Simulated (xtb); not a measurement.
# C2H7PSi2 (SMILES C#C[SiH]([SiH3])P) at GFN2-xTB

We compute an optimisation with harmonic vibrations of C2H7PSi2. 

Program for the calculation: xtb 6.7.1.

7 further runs of the same task are left out: 7 set aside as unsound or not needed.

### Step 1. The structure to begin with

The species is C2H7PSi2 (12 atoms), meant as a singlet with charge 0. SMILES: `C#C[SiH]([SiH3])P`. The coordinates come from a GFN2-xTB relaxation. This is one conformer, not always the lowest. The run starts from this shape.

Bond lengths: C1–C2 1.204 Å, C2–Si3 1.857 Å, Si3–Si4 2.325 Å, Si3–P5 2.258 Å, C1–H6 1.053 Å, Si3–H7 1.475 Å, Si4–H8 1.464 Å, Si4–H9 1.466 Å, Si4–H10 1.463 Å, P5–H11 1.380 Å, P5–H12 1.382 Å. Some angles: C1–C2–Si3 175.9°, C2–Si3–Si4 109.4°, C2–Si3–P5 109.7°, Si4–Si3–P5 111.6°, C2–C1–H6 178.1°, C2–Si3–H7 104.8°, Si4–Si3–H7 116.8°, P5–Si3–H7 104.1°, Si3–Si4–H8 112.3°, Si3–Si4–H9 112.2°.

### Step 2. An optimisation with harmonic vibrations at GFN2-xTB

The input, mol.xyz:

```xyz
12

C     -1.251730     2.408260    -0.440520
C     -0.487400     1.478790    -0.470570
Si     0.594160    -0.031300    -0.467810
Si     0.947590    -0.724850     1.723300
P     -0.364450    -1.655670    -1.709140
H     -1.894630     3.242030    -0.427340
H      1.786330     0.357100    -1.243740
H      1.864980    -1.862660     1.804620
H     -0.297750    -1.118590     2.388060
H      1.532750     0.370530     2.496380
H     -0.882350    -0.798010    -2.658450
H     -1.547500    -1.665620    -0.994780
```

The run is started by

```bash
$ xtb mol.xyz --ohess vtight -c 0 --gfn 2 > mol.out 2> xtb.err
```

Output:

```text
* xtb version 6.7.1
[...]
          :  # basis functions                  45          :
[...]
          :  # electrons                        28          :
[...]
          :  Hamiltonian                  GFN2-xTB          :
[...]
          :  net charge                          0          :
          :  unpaired electrons                  0          :
[...]
   *** convergence criteria satisfied after 15 iterations ***
[...]
   *** GEOMETRY OPTIMIZATION CONVERGED AFTER 44 ITERATIONS ***
[...]
   *** convergence criteria satisfied after 3 iterations ***
[...]
         ::                     SUMMARY                     ::
         :::::::::::::::::::::::::::::::::::::::::::::::::::::
         :: total energy             -13.729221624787 Eh    ::
         :: gradient norm              0.000101744066 Eh/a0 ::
         :: HOMO-LUMO gap              3.753732445670 eV    ::
         ::.................................................::
         :: SCC energy               -13.945671684446 Eh    ::
         :: -> isotropic ES            0.024633579319 Eh    ::
         :: -> anisotropic ES         -0.005203481946 Eh    ::
         :: -> anisotropic XC          0.012484357501 Eh    ::
         :: -> dispersion             -0.009360690771 Eh    ::
         :: repulsion energy           0.216450059659 Eh    ::
         :: add. restraining           0.000000000000 Eh    ::
         :: total charge               0.000000000000 e     ::
         :::::::::::::::::::::::::::::::::::::::::::::::::::::
[...]
        14        2.0000           -0.3679774             -10.0132 (HOMO)
        15                         -0.2300303              -6.2594 (LUMO)
[...]
     #   Z          covCN         q      C6AA      α(0)
     1   6 C        1.910    -0.073    33.100     9.291
     2   6 C        1.861    -0.117    34.394     9.473
     3  14 Si       3.661     0.414    99.569    19.126
     4  14 Si       3.693     0.379   100.228    19.176
     5  15 P        2.881    -0.334   176.101    23.846
     6   1 H        0.928     0.080     1.980     2.200
     7   1 H        0.915    -0.081     4.941     3.477
     8   1 H        0.918    -0.102     5.652     3.718
     9   1 H        0.918    -0.099     5.516     3.673
    10   1 H        0.918    -0.115     6.129     3.872
    11   1 H        0.977     0.030     2.580     2.510
    12   1 H        0.977     0.017     2.771     2.601
[...]
molecular dipole:
                 x           y           z       tot (Debye)
 q only:        0.370       0.612       0.760
   full:       -0.049       0.505       0.465       1.748
molecular quadrupole (traceless):
[...]
 projected vibrational frequencies (cm⁻¹)
eigval :       -0.00    -0.00    -0.00     0.00     0.00     0.00
eigval :       18.73    76.91    89.89    92.48   111.33   247.13
eigval :      272.42   385.74   433.61   446.94   492.45   570.06
eigval :      603.54   639.49   672.34   682.53   697.49   724.79
eigval :      780.17   799.78   805.47  1155.60  2138.46  2185.40
eigval :     2241.54  2248.50  2262.15  2312.41  2404.10  3347.69
 reduced masses (amu)
   1: 26.33   2: 18.19   3: 23.78   4: 21.82   5: 20.73   6: 22.71   7:  1.41   8: 17.47
[...]
         ::                  THERMODYNAMIC                  ::
         :::::::::::::::::::::::::::::::::::::::::::::::::::::
         :: total free energy         -13.696498916510 Eh   ::
         ::.................................................::
         :: total energy              -13.729221624805 Eh   ::
         :: zero point energy           0.068206381208 Eh   ::
         :: G(RRHO) w/o ZPVE           -0.035483672912 Eh   ::
         :: G(RRHO) contrib.            0.032722708295 Eh   ::
         :::::::::::::::::::::::::::::::::::::::::::::::::::::
[...]
          | TOTAL ENERGY              -13.729221624805 Eh   |
          | TOTAL ENTHALPY            -13.650099088672 Eh   |
          | TOTAL FREE ENERGY         -13.696498916510 Eh   |
          | GRADIENT NORM               0.000101731262 Eh/α |
[...]
```

Standard error:

```text
normal termination of xtb
```

It also wrote vibspectrum:

```text
$vibrational spectrum
#  mode     symmetry     wave number   IR intensity    selection rules
#                         cm**(-1)      (km*mol⁻¹)        IR
     1                      -0.00         0.00000          -
     2                      -0.00         0.00000          -
     3                      -0.00         0.00000          -
     4                       0.00         0.00000          -
     5                       0.00         0.00000          -
     6                       0.00         0.00000          -
     7        a             18.73         0.05573         YES
     8        a             76.91         0.40383         YES
     9        a             89.89         6.38396         YES
    10        a             92.48         5.13481         YES
    11        a            111.33         2.31828         YES
    12        a            247.13        21.49850         YES
    13        a            272.42        29.87519         YES
    14        a            385.74        29.89257         YES
    15        a            433.61        25.30291         YES
    16        a            446.94        13.21630         YES
    17        a            492.45         2.84602         YES
    18        a            570.06       231.55316         YES
    19        a            603.54        83.74518         YES
    20        a            639.49         6.03794         YES
    21        a            672.34        38.84945         YES
    22        a            682.53        41.01279         YES
    23        a            697.49       193.97416         YES
    24        a            724.79       106.49488         YES
    25        a            780.17       445.45525         YES
    26        a            799.78       139.99739         YES
    27        a            805.47       141.78397         YES
    28        a           1155.60        10.50801         YES
    29        a           2138.46       195.33730         YES
    30        a           2185.40        21.36114         YES
    31        a           2241.54       275.00695         YES
    32        a           2248.50       227.59814         YES
    33        a           2262.15       323.91248         YES
    34        a           2312.41       166.97039         YES
    35        a           2404.10       141.36041         YES
    36        a           3347.69         0.06275         YES
$end
```

It also wrote xtbopt.xyz:

```text
12
 energy: -13.729221624787 gnorm: 0.000101744066 xtb: 6.7.1
C           -1.20592756164499        2.47594155767468       -0.31916121149374
C           -0.46807303566547        1.52638089566319       -0.37411496799052
Si           0.58160269193405       -0.00351334130119       -0.46119883070183
Si           0.96219888471953       -0.86460925108921        1.66547901113358
P           -0.42417423280692       -1.52145151640388       -1.79603810352302
H           -1.83571975524015        3.31835769458848       -0.27302563928103
H            1.77426783457201        0.40967634564907       -1.22415090419594
H            1.72076007619338       -2.11637089724938        1.62288753047764
H           -0.28163519415470       -1.13426669821721        2.39127234462691
H            1.73451524641750        0.09363102891814        2.45608385544320
H           -0.97903623910860       -0.58818521958345       -2.64820927478572
H           -1.57877871512808       -1.59558059863384       -1.03981380972689
```

Wall time 0.97 s (1 thread of Intel Xeon Platinum 8375C at 2.90GHz (Ice Lake), shared host).

### Step 3. Outcome

Level: GFN2-xTB.

```
                      quantity          value
       total energy at the end   -13.72922 Eh
                 dipole moment         1.75 D
                   HOMO energy      -10.01 eV
                   LUMO energy       -6.26 eV
                 HOMO–LUMO gap        3.75 eV
             dispersion energy  -24.58 kJ/mol
mean polarisability (D4 model)    103.0 bohr³
    lowest harmonic wavenumber        19 cm⁻¹
   highest harmonic wavenumber      3348 cm⁻¹
             zero-point energy   179.1 kJ/mol
```

In words: At the final geometry: Bond lengths: C1–C2 1.204 Å, C2–Si3 1.857 Å, Si3–Si4 2.326 Å, Si3–P5 2.258 Å, C1–H6 1.053 Å, Si3–H7 1.475 Å, Si4–H8 1.464 Å, Si4–H9 1.465 Å, Si4–H10 1.463 Å, P5–H11 1.380 Å, P5–H12 1.382 Å. Some angles: C1–C2–Si3 176.6°, C2–Si3–Si4 110.8°, C2–Si3–P5 109.3°, Si4–Si3–P5 111.4°, C2–C1–H6 178.9°, C2–Si3–H7 104.5°, Si4–Si3–H7 116.4°, P5–Si3–H7 104.0°, Si3–Si4–H8 112.0°, Si3–Si4–H9 112.5°. All 30 modes are real, though the softest (19 cm⁻¹) is within numerical noise. Mulliken charges run from -0.33 on P5 to +0.41 on Si3.
